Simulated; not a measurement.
# CdCuH4: what a guessed cell relaxes into, part 2 of 3

Where does this trial cell of CdCuH4 go when cell and atoms are let free?

DFT PBE, scalar-relativistic, plane waves, PAW.

### Step 4. Coarse relaxation, continued

The end of the coarse run is made exact in the group found at a tolerance of 0.06 Å and reduced to its primitive cell.

Contents of input.yaml:

```yaml
crystal:
  lattice:
    - [3.1931102811, 0.0, 0.0]
    - [0.0, 3.1931102811, 0.0]
    - [0.0, 0.0, 6.0237590033]
  atoms:
    - { symbol: Cd, position: [0.5, 0.5, 0.5] }
    - { symbol: Cu, position: [0.0, 0.0, 0.0] }
    - { symbol: H, position: [0.0, 0.0, 0.728944138] }
    - { symbol: H, position: [0.5, 0.0, 0.0] }
    - { symbol: H, position: [0.0, 0.5, 0.0] }
    - { symbol: H, position: [0.0, 0.0, 0.271055862] }
basis:
  ecutwfc: 420
kpoints:
  mp_grid: { grid: [6, 6, 4] }
hamiltonian:
  xc: pbe
scf:
  occupations: { method: gaussian, width: 0.1 }
  lower_state_search: "off"
output:
  forces: true
  stress: true
  eigenvalues: true
relax:
  adjacent_minimum: "off"
  f_tol: 0.04
  max_steps: 70
  cell: { stress_tol: 0.4 }
```

On the command line:

```console
dft run input.yaml --threads 1 --pin off --max-ram 2048MiB --backend cpu --events-out ev --progress --plain --runs-dir out
```

What it wrote:

```text
Warning: RAYON_NUM_THREADS=1 ignored (pool sized by the plan → 1); use --threads N
Engine: dft, x86_64-unknown-linux-gnu
Pseudopotentials: kind: paw
Pseudopotential: Cd, paw, valence charge 20, recommended cutoff 420 eV (normal), Cd.paw
Pseudopotential: Cu, paw, valence charge 19, recommended cutoff 420 eV (normal), Cu.paw
Pseudopotential: H, paw, valence charge 1, recommended cutoff 420 eV (normal), H.paw
Functional definition: PBE
  parameter kappa = 0.804
  parameter beta = 0.06672455060314922
  exchange = pbe_x(kappa = kappa, mu = beta*pi^2/3)
  correlation = pbe_c(beta = beta)
Crystal: 6 atoms, lattice volume = 61.418 Å³
Basis set: ecut = 420 eV, 1213 PW (Γ), exchange–correlation on 48×48×90 points (8 copies of the dense FFT grid, shifted against one another)
Bands: 28, of which v1, the nominal top of the filled ones, is band 22 counted from 1 (21 counted from 0)
Symmetry: 16 space group operations
Space group: P4/mmm (ITA 123), of the structure as read, at distance tolerance 3.9e-5 Å
k-points: 30 of 144
Non-local potential: Cd, projectors of the file, l = 0: 3, l = 1: 2, l = 2: 2, l = 3: 1
Non-local potential: Cu, projectors of the file, l = 0: 3, l = 1: 2, l = 2: 3, l = 3: 1
Non-local potential: H, projectors of the file, l = 0: 2, l = 1: 1
PAW form: soft (Blöchl's): semilocal exchange-correlation on the pseudo side does not see the compensation charge
PAW one-centre angular grid: Cd, 590 points (default); XC on 64 Gauss nodes
PAW one-centre angular grid: Cu, 590 points (default); XC on 64 Gauss nodes
PAW one-centre angular grid: H, 110 points (default); XC on 64 Gauss nodes
Initial density: superposition of atomic densities (neutral atoms: chi_scale 0, normalization atom), corrected by the library's trained network
Initial wavefunctions: pseudopotential atomic-orbital guess
Functional: x = pbe(κ = 0.804, μ = 0.2195149727645171), c = pbe(β = 0.06672455060314922)
SCF iter   1: F=—  HF=-14940.323254 eV  |F-HF|=—  |Δ(HF+E_count)|=         —  Δρ=5.87e-3  dr2=2.49e-2  ethr=1.77e-3  ⟨swp⟩=5.7  Hψ=3436  notcnv=0  defer=1
preconditioner: auto → LDOS  [insulator: Δε(μ)=0.121 eV  Ē_g=11.603 eV  σ=0.100 eV  W_gap=0.60  n_scr=16 (ndim 8)  ℏωp=24.6 eV  f_vac=0.017  D(μ)=1.00/eV (n_scr^D=2)  ε∞_Penn≈5.5  β→1.0]
SCF iter   2: F=—  HF=-14940.322133 eV  |F-HF|=—  |Δ(HF+E_count)|=   1.12e-3  Δρ=6.30e-3  dr2=1.39e-2  ethr=5.80e-5  ⟨swp⟩=2.1  Hψ=1401  notcnv=0  defer=28
SCF iter   3: F=—  HF=-14940.320948 eV  |F-HF|=—  |Δ(HF+E_count)|=   1.18e-3  Δρ=4.26e-3  dr2=7.46e-3  ethr=3.22e-5  ⟨swp⟩=2.0  Hψ=1489  notcnv=0  defer=28
SCF iter   4: F=—  HF=-14940.319632 eV  |F-HF|=—  |Δ(HF+E_count)|=   1.32e-3  Δρ=1.39e-3  dr2=8.01e-4  ethr=1.73e-5  ⟨swp⟩=2.0  Hψ=893  notcnv=0  defer=28
SCF iter   5: F=—  HF=-14940.319471 eV  |F-HF|=—  |Δ(HF+E_count)|=   1.61e-4  Δρ=2.41e-4  dr2=2.44e-5  ethr=1.86e-6  ⟨swp⟩=2.5  Hψ=1209  notcnv=0  defer=28
SCF iter   6: F=—  HF=-14940.319471 eV  |F-HF|=—  |Δ(HF+E_count)|=   6.12e-7  Δρ=4.19e-5  dr2=1.17e-6  ethr=5.67e-8  ⟨swp⟩=2.6  Hψ=1276  notcnv=0  defer=26
SCF iter   7: F=—  HF=-14940.319472 eV  |F-HF|=—  |Δ(HF+E_count)|=   5.56e-7  Δρ=1.68e-5  dr2=1.45e-7  ethr=2.71e-9  ⟨swp⟩=2.1  Hψ=1056  notcnv=0  defer=26
SCF iter   8: F=-14940.319472 eV  HF=-14940.319472 eV  |F-HF|=7.52e-9  |Δ(HF+E_count)|=   7.27e-9  Δρ=4.20e-6  dr2=8.40e-9  ethr=2.33e-10  ⟨swp⟩=7.8  Hψ=3048  notcnv=0
SCF 1 converged in 8 iterations: F = -14940.319472 eV  dr2 = 8.40e-9
relax step   1: F+E_penalty+E_count = -14940.31947196 eV  Δ(F+E_penalty+E_count) = +0.000e0 eV  max|allowed force component| = 2.739e-1 eV/Å  Δτ_max = 0.0000 Å  P = -1.090 GPa  Ω = 61.418 Å³  (8 SCF iters, dr2 threshold 1.00e-7 eV, accepted)
Crystal: 6 atoms, lattice volume = 60.426 Å³
Basis set: ecut = 420 eV, 1179 PW (Γ), exchange–correlation on 48×48×90 points (8 copies of the dense FFT grid, shifted against one another)
Initial density: handed on by an earlier stage of this run
Initial wavefunctions: those handed on with the density
iter 1 solved again at ethr=3.58e-5 eV; its pass at ethr=3.10e-3 eV (dr2=1.54e-2 eV) is discarded
SCF iter   1: F=—  HF=-14940.334036 eV  |F-HF|=—  |Δ(HF+E_count)|=         —  Δρ=5.87e-3  dr2=1.56e-2  ethr=3.58e-5  ⟨swp⟩=1.0  Hψ=3977  notcnv=0
preconditioner: auto → LDOS  [metal: Δε(μ)=0.025 eV  Ē_g=11.591 eV  σ=0.100 eV  W_gap=0.14  n_scr=16 (ndim 8)  ℏωp=24.8 eV  f_vac=0.015  D(μ)=1.16/eV (n_scr^D=2)  β→1.0]
SCF iter   2: F=—  HF=-14940.336497 eV  |F-HF|=—  |Δ(HF+E_count)|=   2.46e-3  Δρ=8.44e-3  dr2=2.45e-2  ethr=3.58e-5  ⟨swp⟩=2.0  Hψ=1617  notcnv=0
SCF iter   3: F=—  HF=-14940.331857 eV  |F-HF|=—  |Δ(HF+E_count)|=   4.64e-3  Δρ=2.54e-3  dr2=2.07e-3  ethr=3.58e-5  ⟨swp⟩=2.0  Hψ=1245  notcnv=0
SCF iter   4: F=—  HF=-14940.331481 eV  |F-HF|=—  |Δ(HF+E_count)|=   3.76e-4  Δρ=3.90e-4  dr2=6.34e-5  ethr=4.82e-6  ⟨swp⟩=2.0  Hψ=1000  notcnv=0
SCF iter   5: F=—  HF=-14940.331479 eV  |F-HF|=—  |Δ(HF+E_count)|=   1.82e-6  Δρ=1.04e-4  dr2=5.57e-6  ethr=1.47e-7  ⟨swp⟩=2.0  Hψ=861  notcnv=0
SCF iter   6: F=-14940.331478 eV  HF=-14940.331478 eV  |F-HF|=3.85e-8  |Δ(HF+E_count)|=   9.61e-7  Δρ=1.17e-5  dr2=5.76e-8  ethr=1.40e-9  ⟨swp⟩=6.2  Hψ=3579  notcnv=0
SCF 2 converged in 6 iterations: F = -14940.331478 eV  dr2 = 5.76e-8
relax step   2: F+E_penalty+E_count = -14940.33147785 eV  Δ(F+E_penalty+E_count) = -1.201e-2 eV  max|allowed force component| = 1.496e-1 eV/Å  Δτ_max = 0.0043 Å  P = -0.193 GPa  Ω = 60.426 Å³  energy of the carried Pulay correction = +9.216e-4 eV  (6 SCF iters, dr2 threshold 6.00e-7 eV, accepted)
Crystal: 6 atoms, lattice volume = 60.617 Å³
Basis set: ecut = 420 eV, 1195 PW (Γ), exchange–correlation on 48×48×90 points (8 copies of the dense FFT grid, shifted against one another)
iter 1 solved again at ethr=3.75e-6 eV; its pass at ethr=3.10e-3 eV (dr2=1.61e-3 eV) is discarded
SCF iter   1: F=—  HF=-14940.335583 eV  |F-HF|=—  |Δ(HF+E_count)|=         —  Δρ=1.97e-3  dr2=1.66e-3  ethr=3.75e-6  ⟨swp⟩=1.7  Hψ=3328  notcnv=0
preconditioner: auto → LDOS  [metal: Δε(μ)=0.014 eV  Ē_g=11.648 eV  σ=0.100 eV  W_gap=0.08  n_scr=16 (ndim 8)  ℏωp=24.8 eV  f_vac=0.018  D(μ)=1.15/eV (n_scr^D=2)  β→1.0]
SCF iter   2: F=—  HF=-14940.335400 eV  |F-HF|=—  |Δ(HF+E_count)|=   1.83e-4  Δρ=1.68e-3  dr2=1.04e-3  ethr=3.75e-6  ⟨swp⟩=2.0  Hψ=1421  notcnv=0
SCF iter   3: F=—  HF=-14940.335352 eV  |F-HF|=—  |Δ(HF+E_count)|=   4.86e-5  Δρ=1.52e-3  dr2=8.27e-4  ethr=2.42e-6  ⟨swp⟩=2.0  Hψ=1477  notcnv=0
SCF iter   4: F=—  HF=-14940.335211 eV  |F-HF|=—  |Δ(HF+E_count)|=   1.40e-4  Δρ=6.45e-4  dr2=1.55e-4  ethr=1.92e-6  ⟨swp⟩=2.0  Hψ=920  notcnv=0
SCF iter   5: F=—  HF=-14940.335229 eV  |F-HF|=—  |Δ(HF+E_count)|=   1.80e-5  Δρ=1.91e-4  dr2=1.35e-5  ethr=3.60e-7  ⟨swp⟩=2.1  Hψ=962  notcnv=0
SCF iter   6: F=-14940.335226 eV  HF=-14940.335227 eV  |F-HF|=4.29e-7  |Δ(HF+E_count)|=   2.59e-6  Δρ=2.65e-5  dr2=3.28e-7  ethr=1.40e-9  ⟨swp⟩=3.0  Hψ=3153  notcnv=0
SCF 3 converged in 6 iterations: F = -14940.335226 eV  dr2 = 3.28e-7
relax step   3: F+E_penalty+E_count = -14940.33522608 eV  Δ(F+E_penalty+E_count) = -3.748e-3 eV  max|allowed force component| = 2.073e-2 eV/Å  Δτ_max = 0.0241 Å  P = +0.149 GPa  Ω = 60.617 Å³  energy of the carried Pulay correction = +7.427e-4 eV  (6 SCF iters, dr2 threshold 6.00e-7 eV, accepted)
Basis set: ecut = 420 eV, 1195 PW (Γ), exchange–correlation on 48×48×80 points (8 copies of the dense FFT grid, shifted against one another)
Initial wavefunctions: pseudopotential atomic-orbital guess (no wavefunctions were taken with the density)
iter 1 solved again at ethr=2.83e-8 eV; its pass at ethr=3.10e-3 eV (dr2=1.22e-5 eV) is discarded
SCF iter   1: F=—  HF=-14940.334442 eV  |F-HF|=—  |Δ(HF+E_count)|=         —  Δρ=5.61e-5  dr2=4.56e-7  ethr=2.83e-8  ⟨swp⟩=3.1  Hψ=5613  notcnv=0
preconditioner: auto → LDOS  [insulator: Δε(μ)=0.187 eV  Ē_g=11.650 eV  σ=0.100 eV  W_gap=0.52  n_scr=16 (ndim 8)  ℏωp=24.8 eV  f_vac=0.017  D(μ)=1.14/eV (n_scr^D=2)  ε∞_Penn≈5.5  β→1.0]
SCF iter   2: F=—  HF=-14940.334458 eV  |F-HF|=—  |Δ(HF+E_count)|=   1.57e-5  Δρ=4.82e-5  dr2=8.30e-7  ethr=1.06e-9  ⟨swp⟩=2.0  Hψ=1486  notcnv=0
SCF iter   3: F=—  HF=-14940.334458 eV  |F-HF|=—  |Δ(HF+E_count)|=   9.66e-8  Δρ=3.27e-5  dr2=3.89e-7  ethr=1.06e-9  ⟨swp⟩=2.0  Hψ=1481  notcnv=0
SCF iter   4: F=—  HF=-14940.334457 eV  |F-HF|=—  |Δ(HF+E_count)|=   6.62e-8  Δρ=1.33e-5  dr2=6.55e-8  ethr=9.05e-10  ⟨swp⟩=2.0  Hψ=925  notcnv=0
SCF iter   5: F=-14940.334457 eV  HF=-14940.334457 eV  |F-HF|=4.02e-9  |Δ(HF+E_count)|=   1.29e-8  Δρ=2.97e-6  dr2=3.33e-9  ethr=8.93e-12  ⟨swp⟩=3.0  Hψ=3077  notcnv=0
SCF 4 converged in 5 iterations: F = -14940.334457 eV  dr2 = 3.33e-9
relax step   4: F+E_penalty+E_count = -14940.33445746 eV  Δ(F+E_penalty+E_count) = +7.686e-4 eV  max|allowed force component| = 2.057e-2 eV/Å  Δτ_max = 0.0000 Å  P = +0.145 GPa  Ω = 60.617 Å³  stress off target by 1.84e-1 GPa  SCF on the basis re-selected at this cell (its energy is not comparable with the rows above)  (5 SCF iters)
basis re-selected at this cell: Δ(F+E_penalty+E_count) = +7.686e-4 eV, ΔP = -0.004 GPa vs the last step (what re-selecting the basis moved, of the pressure what is left beyond the Pulay correction that the steps carried, after the strain that the cell walked since its last selection, with what the two solves' SCF thresholds leave and, on support functions, any second-order correction that the steps lacked; it is no measure of the basis error at this ecutwfc). The dense FFT grid was sized anew with the basis: this SCF ran on 24×24×40 points, the steps before it on 24×24×45, so part of this shift can come from that change (see relax.cell in the input reference). This SCF's stress stands 1.84e-1 GPa from its target on what of the cell is left free (relax.cell.stress_tol is 4.00e-1 GPa) and its largest allowed force component is 2.06e-2 eV/Å (relax.f_tol is 4.00e-2 eV/Å): within both
SCF converged after 5 iterations
Free energy (F): -14940.334457 eV
Harris-Foulkes:  -14940.334457 eV  (|F-HF|=4.02e-9)
Internal energy: -14940.328756 eV  (E = F + TS)
E sigma→0 (E₀):  -14940.331607 eV
Entropy (-TS):   -0.005702 eV (-0.950 meV/atom)
Fermi energy:    7.465251 eV
--- Per-component energies (eV) ---
  E_band       = -1065.364328
  E_kinetic    = 855.502583
  E_local      = -8962.518120  (includes V_loc(G=0)·N_el)
  E_nonlocal   = 417.144410
  E_hartree    = 3992.054335
  E_xc         = -301.454045
  E_vxc        = -382.620202  (∫ρ·V_xc dr)
  E_paw        = -5738.416035  (= ΣΔE_a)
  E_vpaw       = -976.981926  (= ΣTr[D̂ρ^β])
  E_aug_tail   = -0.004565  (compensation charges beyond the density's cutoff)
  E_ewald      = -5202.637318
  E_smearing   = -0.005702  (= −TS)
  E_closure    = -0.000000  (closes the sum)
  Σ components = -14940.334457   (vs F -14940.334457, Δ=0.00e0)
--- Forces (eV/Å), atoms counted from 1 ---
  atom   1  Cd     0.00000000    -0.00000000     0.00000000
  atom   2  Cu     0.00000000     0.00000000     0.00000000
  atom   3  H      0.00000000     0.00000000     0.02056511
  atom   4  H      0.00000000    -0.00000000     0.00000000
  atom   5  H      0.00000000     0.00000000     0.00000000
  atom   6  H      0.00000000     0.00000000    -0.02056511
  max |Σ_I F_I| component: 3.47e-18 eV/Å
--- Stress (GPa, compression-positive) ---
        0.183553      -0.000000       0.000000
       -0.000000       0.183553       0.000000
        0.000000       0.000000       0.068491
  P = ⅓ Tr σ = 0.1452 GPa (1.452 kbar)
--- Band table (eV; the first three rows and the last of 30) ---
  k-point 0: bands = ["-106.1369", "-94.8326", "-63.5796", "-63.4183", "-63.4183", "-55.8969", "-55.8969", "-55.8839", "-1.5972", "-1.2826", "-1.0517", "-0.5430", "-0.5430", "-0.4366", "1.3455", "1.7101", "3.0943", "4.1138", "4.1138", "4.3170", "4.5614", "12.2025", "12.2202", "14.9182", "15.1105", "15.1105", "17.3872", "18.6644"]
  k-point 1: bands = ["-106.1369", "-94.8326", "-63.5795", "-63.4183", "-63.4183", "-55.8969", "-55.8969", "-55.8839", "-1.4231", "-1.2820", "-1.0497", "-0.5428", "-0.5428", "-0.4366", "1.0629", "1.7088", "2.2969", "4.1109", "4.1109", "4.3169", "6.1921", "11.1729", "12.2179", "14.9559", "15.4204", "15.4204", "15.9597", "17.7379"]
  k-point 2: bands = ["-106.1369", "-94.8326", "-63.5795", "-63.4183", "-63.4183", "-55.8969", "-55.8969", "-55.8839", "-1.2813", "-1.1767", "-1.0589", "-0.5425", "-0.5425", "-0.4366", "0.6205", "1.7077", "2.0264", "4.1079", "4.1079", "4.3169", "8.7271", "8.7697", "12.2160", "14.9905", "15.3974", "16.0934", "16.0934", "16.6491"]
  k-point 29: bands = ["-106.1366", "-94.8314", "-63.5791", "-63.4228", "-63.4228", "-55.9098", "-55.9098", "-55.8819", "-1.2798", "-0.8460", "-0.8460", "-0.4953", "-0.1963", "2.3130", "3.6979", "3.8195", "3.8195", "4.1410", "4.3443", "4.3443", "5.3584", "6.1696", "9.6138", "9.6138", "9.9687", "12.4355", "15.2864", "17.0165"]
--- Relaxed structure (3 steps of the walk, 3 accepted, 1 SCFs on fresh bases) ---
  F+E_penalty+E_count = -14940.33445746 eV   max|allowed force component| = 2.057e-2 eV/Å   (the final SCF, on the basis selected at the relaxed cell)
  cell:  # Å, volume = 60.6171 Å³
    - [3.1956132656512115, 0.0, 0.0]
    - [-2.4354317016389945e-36, 3.1956132656512115, 0.0]
    - [0.0, 0.0, 5.9359057063653795]
  atoms:
    - { symbol: Cd, position: [0.5, 0.5, 0.49999999999999994] }
    - { symbol: Cu, position: [-1.511806058171556e-36, 1.5707075929055126e-37, -9.59934084916341e-20] }
    - { symbol: H, position: [1.3743691437923235e-37, 3.926768982263782e-37, 0.7322384818225762] }
    - { symbol: H, position: [0.5, -7.853537964527564e-37, -9.59934084916341e-20] }
    - { symbol: H, position: [-9.816922455659455e-38, 0.5, -9.59934084916341e-20] }
    - { symbol: H, position: [1.1976645395904534e-36, 3.926768982263782e-37, 0.26776151817742366] }
```

Run time: 7.8 s. Hardware: 1 thread of Intel Xeon 6975P-C (Granite Rapids), shared host; peak memory 0.4 GiB.

Step by step:

| step | E - E(step 1) (eV/cell) | largest force component (eV/Å) | pressure (GPa) | volume (Å³) |
| --- | --- | --- | --- | --- |
| 1 | 0.0000 | 0.2739 | -1.09 | 61.42 |
| 2 | -0.0120 | 0.1496 | -0.19 | 60.43 |
| 3 | -0.0158 | 0.0207 | 0.15 | 60.62 |
| 4 | -0.0150 | 0.0206 | 0.15 | 60.62 |

Step 1 is the start. Step 4 repeats the geometry before it on a plane-wave basis chosen anew for that cell, so its energy need not be comparable with the rows above.

|  | before | after | change |
| --- | --- | --- | --- |
| a (Å) | 3.193 | 3.196 | +0.1 % |
| b (Å) | 3.193 | 3.196 | +0.1 % |
| c (Å) | 6.024 | 5.936 | -1.5 % |
| volume (Å³/atom) | 10.24 | 10.10 | -1.3 % |
| shortest distance (Å) | 1.597 | 1.589 | -0.4 % |
| space group (0.01 Å) | P4/mmm | P4/mmm | same |

Forces and stress were held to the start's 16 operations: a distortion of lower symmetry was not tested.

(Part 2 of 3 ends here.)
